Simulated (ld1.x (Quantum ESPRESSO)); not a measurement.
# Cerium: generating and testing a TM potential

Do these settings give a usable potential? It is generated, then checked for transferability, scattering, ghosts and hardness.

Method: ld1.x (Quantum ESPRESSO) 7.5, PBEsol, scalar-relativistic.

### 1 The design

Typed settings, in words:

```json
{
 "element": "cerium (Ce, Z = 58)",
 "type": "norm-conserving Troullier–Martins (Kleinman–Bylander form)",
 "frozen core": "[Xe]",
 "valence charge": "4",
 "reference configuration": "4f0.5 5d1.5 6s2 6p0",
 "partial waves": "6p (bound, empty): rc 4.20 bohr; 5d (bound): rc 2.55 bohr; 4f (bound): rc 1.20 bohr; 6s (bound): rc 2.95 bohr",
 "local potential": "the s channel",
 "core correction": "a·sin(br)/r model core inside 0.90 bohr"
}
```

### 2 Generating the potential

File Ce.in:

```
 &input
   title='Ce', zed=58., rel=1, dft='PBESOL', iswitch=3,
   config='[Xe] 4f0.5 5d1.5 6s2 6p0',
   nld=4, rlderiv=4.55, eminld=-3.0, emaxld=5.0, deld=0.02
 /
 &inputp
   pseudotype=2, tm=.true., lloc=0,
   nlcc=.true., rcore=0.90,
   file_pseudopw='Ce.UPF', file_wfcaegen='ae.wfc', file_wfcncgen='nc.wfc', file_beta='beta', file_chi='chi'
 /
4
6P  2  1   0.00   0.00  4.20  4.20  0.0
5D  3  2   1.50   0.00  2.55  2.55  0.0
4F  4  3   0.50   0.00  1.20  1.20  0.0
6S  1  0   2.00   0.00  2.95  2.95  0.0
 &test
   configts(1)='4f0.5 5d1.5 6s2 6p0'
 /
```

Started as:

```
ld1.x < Ce.in > Ce.out
```

What the program wrote to Ce.out (without the banner and most projector matrices):

```text
     Program LD1 v.7.5
     --------------------------- All-electron run ----------------------------

     Ce
     scalar relativistic calculation

     atomic number is 58.00
     dft =PBESOL   lsd =0 sic =0 latt =0  beta=0.20 tr2=1.0E-14
     Exchange-correlation= PBESOL
                           (   1   4  10   8   0   0   0)
     mesh =1255 r(mesh) = 100.94310 a.u. xmin = -7.00 dx = 0.01250
     1 Ry =  13.60569312 eV, c = 137.03599908

     n l     nl                  e(Ry)          e(Ha)          e(eV)
     1 0     1S 1( 2.00)     -2958.7900     -1479.3950    -40256.3887
     2 0     2S 1( 2.00)      -474.0110      -237.0055     -6449.2485
     2 1     2P 1( 6.00)      -424.6032      -212.3016     -5777.0206
     3 0     3S 1( 2.00)      -102.3233       -51.1616     -1392.1792
     3 1     3P 1( 6.00)       -86.6126       -43.3063     -1178.4250
     4 0     4S 1( 2.00)       -20.9220       -10.4610      -284.6577
     4 1     4P 1( 6.00)       -15.7841        -7.8920      -214.7530
     3 2     3D 1(10.00)       -64.2813       -32.1407      -874.5922
     5 0     5S 1( 2.00)        -3.1061        -1.5531       -42.2609
     5 1     5P 1( 6.00)        -1.8014        -0.9007       -24.5096
     4 2     4D 1(10.00)        -8.3873        -4.1936      -114.1144
     4 3     4F 1( 0.50)        -0.6125        -0.3063        -8.3335
     5 2     5D 1( 1.50)        -0.2630        -0.1315        -3.5788
     6 0     6S 1( 2.00)        -0.2871        -0.1435        -3.9060
     6 1     6P 1( 0.00)        -0.1000        -0.0500        -1.3602

     final scf error:  5.6E-15 reached in  28 iterations

     Etot =  -17714.067743 Ry,   -8857.033871 Ha, -241012.169667 eV

     Ekin =   18774.875912 Ry,    9387.437956 Ha,  255445.200082 eV
     Encl =  -42902.443892 Ry,  -21451.221946 Ha, -583717.485822 eV
     Eh   =    6824.759902 Ry,    3412.379951 Ha,   92855.588867 eV
     Exc  =    -411.259665 Ry,    -205.629832 Ha,   -5595.472794 eV

     normalization and overlap integrals

     s(1S/1S) =  1.000000  <r> =   0.0246  <r2> =    0.0008  r(max) =   0.0158
     s(2S/2S) =  1.000000  <r> =   0.1053  <r2> =    0.0131  r(max) =   0.0887
     s(2P/2P) =  1.000000  <r> =   0.0924  <r2> =    0.0104  r(max) =   0.0717
     s(3S/3S) =  1.000000  <r> =   0.2788  <r2> =    0.0888  r(max) =   0.2534
     s(3P/3P) =  1.000000  <r> =   0.2768  <r2> =    0.0888  r(max) =   0.2502
     s(4S/4S) =  1.000000  <r> =   0.6366  <r2> =    0.4572  r(max) =   0.5928
     s(4P/4P) =  1.000000  <r> =   0.6737  <r2> =    0.5158  r(max) =   0.6154
     s(3D/3D) =  1.000000  <r> =   0.2537  <r2> =    0.0759  r(max) =   0.2049
     s(5S/5S) =  1.000000  <r> =   1.5010  <r2> =    2.5298  r(max) =   1.3526
     s(5P/5P) =  1.000000  <r> =   1.7334  <r2> =    3.4036  r(max) =   1.5327
     s(4D/4D) =  1.000000  <r> =   0.7414  <r2> =    0.6370  r(max) =   0.6551
     s(4F/4F) =  1.000000  <r> =   1.0459  <r2> =    1.4192  r(max) =   0.6974
     s(5D/5D) =  1.000000  <r> =   2.7995  <r2> =    9.4120  r(max) =   2.0950
     s(6S/6S) =  1.000000  <r> =   4.2287  <r2> =   20.2274  r(max) =   3.6312
     s(6P/6P) =  1.000000  <r> =   5.7294  <r2> =   37.7005  r(max) =   4.7212

     ------------------------ End of All-electron run ------------------------

     --------------------- Generating NC pseudopotential ---------------------

      Generating local pot.: lloc=0, matching radius rcloc =   2.9500

      Computing core charge for nlcc:

       r > 0.91 : true rho core
       r < 0.91 : rho core = a sin(br)/r    a=  34.26  b=   2.80

      Integrated core pseudo-charge :  22.65

      Wfc   6P  rcut= 4.219  Using Troullier-Martins method

      Wfc   5D  rcut= 2.559  Using Troullier-Martins method

      Wfc   4F  rcut= 1.209  Using Troullier-Martins method

     ------------------- End of pseudopotential generation -------------------

     [... the all-electron block is printed once more ...]


     Computing logarithmic derivative in   4.57601
     Computing logarithmic derivative in   4.57601
     Computing the partial wave expansion
       no projector for channel:   0
     R is outside the sphere for l=    1 j= 0.00
     R is outside the sphere for l=    2 j= 0.00
     R is outside the sphere for l=    3 j= 0.00

     ---------------------- Testing the pseudopotential ----------------------

     Ce
     scalar relativistic calculation

     atomic number is 58.00   valence charge is  4.00
     dft =PBESOL   lsd =0 sic =0 latt =0  beta=0.20 tr2=1.0E-14
     mesh =1255 r(mesh) = 100.94310 xmin = -7.00 dx = 0.01250

     n l     nl             e AE (Ry)        e PS (Ry)    De AE-PS (Ry)
     4 3     4F   1( 0.50)       -0.61250       -0.61246       -0.00004
     3 2     5D   1( 1.50)       -0.26304       -0.26304        0.00000
     1 0     6S   1( 2.00)       -0.28709       -0.28709       -0.00000
     2 1     6P   1( 0.00)       -0.09997       -0.09997        0.00000

     eps = 7.7E-15  iter =  9

     Etot =  -17714.067743 Ry,   -8857.033871 Ha, -241012.169667 eV
     Etotps =   -47.518995 Ry,     -23.759497 Ha,    -646.528863 eV

     Ekin =      14.166475 Ry,       7.083237 Ha,     192.744711 eV
     Encl =      -6.904801 Ry,      -3.452401 Ha,     -93.944606 eV
     Ehrt =       4.421562 Ry,       2.210781 Ha,      60.158411 eV
     Ecxc =     -45.095412 Ry,     -22.547706 Ha,    -613.554338 eV
     (Ecc =     -42.043214 Ry,     -21.021607 Ha,    -572.027071 eV)
     Epseu=     -14.106818 Ry,      -7.053409 Ha,    -191.933041 eV

     ---------------------- End of pseudopotential test ----------------------
```

Run time: 2.2 s. Hardware: 1 thread of Neoverse-V1, shared host. This counts the later configuration tests of the new file too.

Partial waves on a coarse radial grid (AE all-electron, PS pseudo):

```tsv
r (bohr)	6p AE	6p PS
0.210	-0.0800	0.0013
0.420	0.0904	0.0054
0.630	0.0932	0.0122
0.840	-0.0352	0.0218
1.050	-0.1475	0.0343
1.260	-0.1986	0.0500
1.470	-0.1931	0.0689
1.680	-0.1486	0.0912
1.890	-0.0821	0.1170
2.100	-0.0066	0.1462
2.310	0.0698	0.1787
2.520	0.1421	0.2140
2.730	0.2078	0.2512
2.940	0.2657	0.2892
3.150	0.3156	0.3267
3.360	0.3577	0.3619
3.570	0.3921	0.3933
3.780	0.4194	0.4196
3.990	0.4402	0.4402
4.200	0.4550	0.4550
4.410	0.4644	0.4644
4.620	0.4691	0.4691
4.830	0.4695	0.4695
5.040	0.4663	0.4663
5.250	0.4599	0.4599
5.460	0.4510	0.4510
```

[end of part 1 of 2]
